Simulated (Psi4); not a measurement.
**SiNH3ClO (SMILES [NH][SiH](O)Cl) at U-wB97X-V/def2-SVP**

Aim: the vertical ionisation energy of SiNH3ClO at U-wB97X-V/def2-SVP, from 2 runs. 

Program for the calculation: Psi4 1.11.

3 further runs of the same task are left out: 2 that didn't finish, 1 set aside as unsound or not needed.

## (1) The molecule

SiNH3ClO: 7 atoms, total charge 0, spin state doublet. As SMILES, `[NH][SiH](O)Cl`. The shape is that of a PBE0-D4/def2-TZVP optimisation. This is one conformer, not always the lowest.

Bond lengths: N1–Si2 1.738 Å, Si2–O3 1.624 Å, Si2–Cl4 2.056 Å, N1–H5 1.022 Å, Si2–H6 1.475 Å, O3–H7 0.960 Å. Angles: N1–Si2–O3 110.0°, N1–Si2–Cl4 103.5°, O3–Si2–Cl4 112.0°, N1–Si2–H6 116.4°, O3–Si2–H6 106.1°, Cl4–Si2–H6 109.1°, Si2–N1–H5 114.8°, Si2–O3–H7 118.0°.

## (2) The energy at U-wB97X-V/def2-SVP

Input file calc.dat:

```
memory 2.2 GB

molecule {
  0 2
  N     -0.309900     1.111500    -0.879100
  Si    -0.073900    -0.114300     0.330400
  O      1.465600    -0.630300     0.304800
  Cl    -1.390000    -1.593900    -0.221000
  H     -1.151500     1.677300    -0.756300
  H     -0.348600     0.280200     1.724700
  H      1.869600    -0.798400    -0.549200
  symmetry c1
}

set basis def2-SVP
set reference uks
set puream true
set e_convergence 1e-09
set d_convergence 1e-08
set scf_type pk
set dft_radial_points 99
set dft_spherical_points 590
set maxiter 100

e_tot, wfn = energy('wb97x-v', return_wfn=True)
```

The run is started by

```bash
$ psi4 -i calc.dat -o calc.out -n 1
```

calc.out:

```text
[...]
  Running in c1 symmetry.
[...]
  Nuclear repulsion =  216.933065285409384
[...]
  Multiplicity = 2
[...]
  Nalpha       = 25
  Nbeta        = 24
[...]
    Number of basis functions: 79
[...]
   @UKS iter   1:  -880.80067575991336   -4.92041e-01   8.51744e-03 DIIS/ADIIS
[...]
   @UKS iter  18:  -881.01789610402795   -2.61480e-12   4.35600e-09 DIIS
[...]
   @S^2 Observed:                7.527876450E-01
[...]
    Orbital Energies [Eh]
    ---------------------
    Alpha Occupied:
       1A   -101.485887     2A    -66.197176     3A    -19.236142
       4A    -14.448551     5A     -9.551914     6A     -7.311344
       7A     -7.305184     8A     -7.304990     9A     -5.452180
      10A     -3.807799    11A     -3.805701    12A     -3.804227
      13A     -1.138803    14A     -0.981465    15A     -0.944820
      16A     -0.693742    17A     -0.608032    18A     -0.554299
      19A     -0.525926    20A     -0.486772    21A     -0.463923
      22A     -0.441314    23A     -0.428784    24A     -0.418301
      25A     -0.405067
    Alpha Virtual:
[...]
  @UKS Final Energy:  -881.01789610402795
   => Energetics <=
    Nuclear Repulsion Energy =            216.9330652854093842
    One-Electron Energy =               -1647.8524726863424803
    Two-Electron Energy =                 598.4039053691049048
    DFT Exchange-Correlation Energy =     -48.7031449451664002
    Empirical Dispersion Energy =           0.0000000000000000
    VV10 Nonlocal Energy =                  0.2007508729666138
    Total Energy =                       -881.0178961040279546
[...]
 Multipole Moments:
 ------------------------------------------------------------------------------------
     Multipole            Electronic (a.u.)      Nuclear  (a.u.)        Total (a.u.)
 ------------------------------------------------------------------------------------
 L = 1.  Multiply by 2.5417464519 to convert [e a0] to [Debye]
 Dipole X            :         -2.2768649            2.2495956           -0.0272694
 Dipole Y            :         -3.1575101            3.5833792            0.4258691
 Dipole Z            :         -0.7951462            0.7165335           -0.0786127
 Magnitude           :                                                    0.4339217
[...]
```

It took 2.8 min on 1 thread of AMD EPYC 7R43 (Zen 3), shared host; peak memory 1 GiB.

## (3) The singlet cation

Input file input.json:

```json
{
 "schema_name": "qcschema_input",
 "schema_version": 1,
 "molecule": {
  "schema_name": "qcschema_molecule",
  "schema_version": 2,
  "symbols": ["N", "Si", "O", "Cl", "H", "H", "H"],
  "geometry": [-0.58562613, 2.10043059, -1.66125824, -0.13965076, -0.2159957, 0.62436551, 2.76958261, -1.19109438, 0.57598852, -2.62671931, -3.01203447, -0.41762947, -2.17601963, 3.16963763, -1.42919987, -0.65875853, 0.52950126, 3.25921065, 3.53303196, -1.50875734, -1.03783759],
  "molecular_charge": 1,
  "molecular_multiplicity": 1,
  "fix_symmetry": "c1",
  "fix_com": true,
  "fix_orientation": true
 },
 "driver": "energy",
 "model": {
  "method": "wb97x-v",
  "basis": "def2-SVP"
 },
 "keywords": {
  "puream": true,
  "e_convergence": 1e-09,
  "d_convergence": 1e-08,
  "scf_type": "pk",
  "dft_radial_points": 99,
  "dft_spherical_points": 590
 }
}
```

The run is started by

```bash
$ psi4 --qcschema input.json -n 1 --memory 2200MB
```

stdout:

```text
[...]
  Running in c1 symmetry.
[...]
  Nuclear repulsion =  216.933065398246640
[...]
  Multiplicity = 1
[...]
  Nalpha       = 24
  Nbeta        = 24
[...]
    Number of basis functions: 79
[...]
   @RKS iter   1:  -880.44834334173902   -1.39709e-01   7.05628e-03 ADIIS/DIIS
[...]
   @RKS iter  19:  -880.59000977893299   -2.43290e-11   7.52408e-09 DIIS
[...]
    Orbital Energies [Eh]
    ---------------------
    Doubly Occupied:
       1A   -101.745002     2A    -66.435016     3A    -19.450102
       4A    -14.820492     5A     -9.808860     6A     -7.569607
       7A     -7.562573     8A     -7.560016     9A     -5.691971
      10A     -4.047317    11A     -4.046174    12A     -4.043103
      13A     -1.349555    14A     -1.274546    15A     -1.190788
      16A     -0.933034    17A     -0.870556    18A     -0.794696
      19A     -0.750355    20A     -0.713093    21A     -0.695320
      22A     -0.673553    23A     -0.653736    24A     -0.648215
[...]
  @RKS Final Energy:  -880.59000977893299
   => Energetics <=
    Nuclear Repulsion Energy =            216.9330653982466401
    One-Electron Energy =               -1635.4938984902375978
    Two-Electron Energy =                 586.2624185968663824
    DFT Exchange-Correlation Energy =     -48.4895517792648860
    Empirical Dispersion Energy =           0.0000000000000000
    VV10 Nonlocal Energy =                  0.1979564954562965
    Total Energy =                       -880.5900097789329948
[...]
 Multipole Moments:
 ------------------------------------------------------------------------------------
     Multipole            Electronic (a.u.)      Nuclear  (a.u.)        Total (a.u.)
 ------------------------------------------------------------------------------------
 L = 1.  Multiply by 2.5417464519 to convert [e a0] to [Debye]
 Dipole X            :         26.9323132          -27.8538071           -0.9214939
 Dipole Y            :         47.4538494          -46.8638852            0.5899643
 Dipole Z            :          3.9864844           -4.5873102           -0.6008258
 Magnitude           :                                                    1.2482790
[...]
```

The result, in JSON:

```text
{
 "driver": "energy",
 "model": {
  "method": "wb97x-v",
  "basis": "def2-SVP"
 },
 "success": true,
 "return_result": -880.590009778933,
 "properties": {
  "calcinfo_nbasis": 79,
  "calcinfo_nmo": 79,
  "calcinfo_nalpha": 24,
  "calcinfo_nbeta": 24,
  "calcinfo_natom": 7,
  "nuclear_repulsion_energy": 216.93306539824664,
  "return_energy": -880.590009778933,
  "scf_one_electron_energy": -1635.4938984902376,
  "scf_two_electron_energy": 586.2624185968664,
  "scf_vv10_energy": 0.19795649545629654,
  "scf_xc_energy": -48.489551779264886,
  "scf_dipole_moment": [-0.9214939401229216, 0.58996429767096, -0.600825775366213],
  "scf_total_energy": -880.590009778933,
  "scf_iterations": 19
 }
}
```

Wall time 2.7 min (1 thread of AMD EPYC 7R43 (Zen 3), shared host); peak memory 1 GiB.

## (4) Summary of results

Level: U-wB97X-V/def2-SVP.

| quantity | value |
| --- | --- |
| doublet SiNH3ClO: total energy | -881.01790 Eh |
| doublet SiNH3ClO: dipole moment | 1.10 D |
| doublet SiNH3ClO: HOMO energy (highest over α and β) | -10.59 eV |
| doublet SiNH3ClO: LUMO energy (lowest over α and β) | -1.31 eV |
| doublet SiNH3ClO: ⟨S²⟩ | 0.753 |
| singlet cation: total energy | -880.59001 Eh |
| singlet cation: HOMO energy | -17.64 eV |
| singlet cation: LUMO energy | -11.47 eV |
| singlet cation: HOMO–LUMO gap | 6.17 eV |
| vertical ionisation energy (to the singlet cation) | 11.643 eV |

What this shows: Removing an electron at fixed nuclei costs 11.64 eV (269 kcal/mol). Only the singlet of the ionised species was computed; a triplet could lie lower.
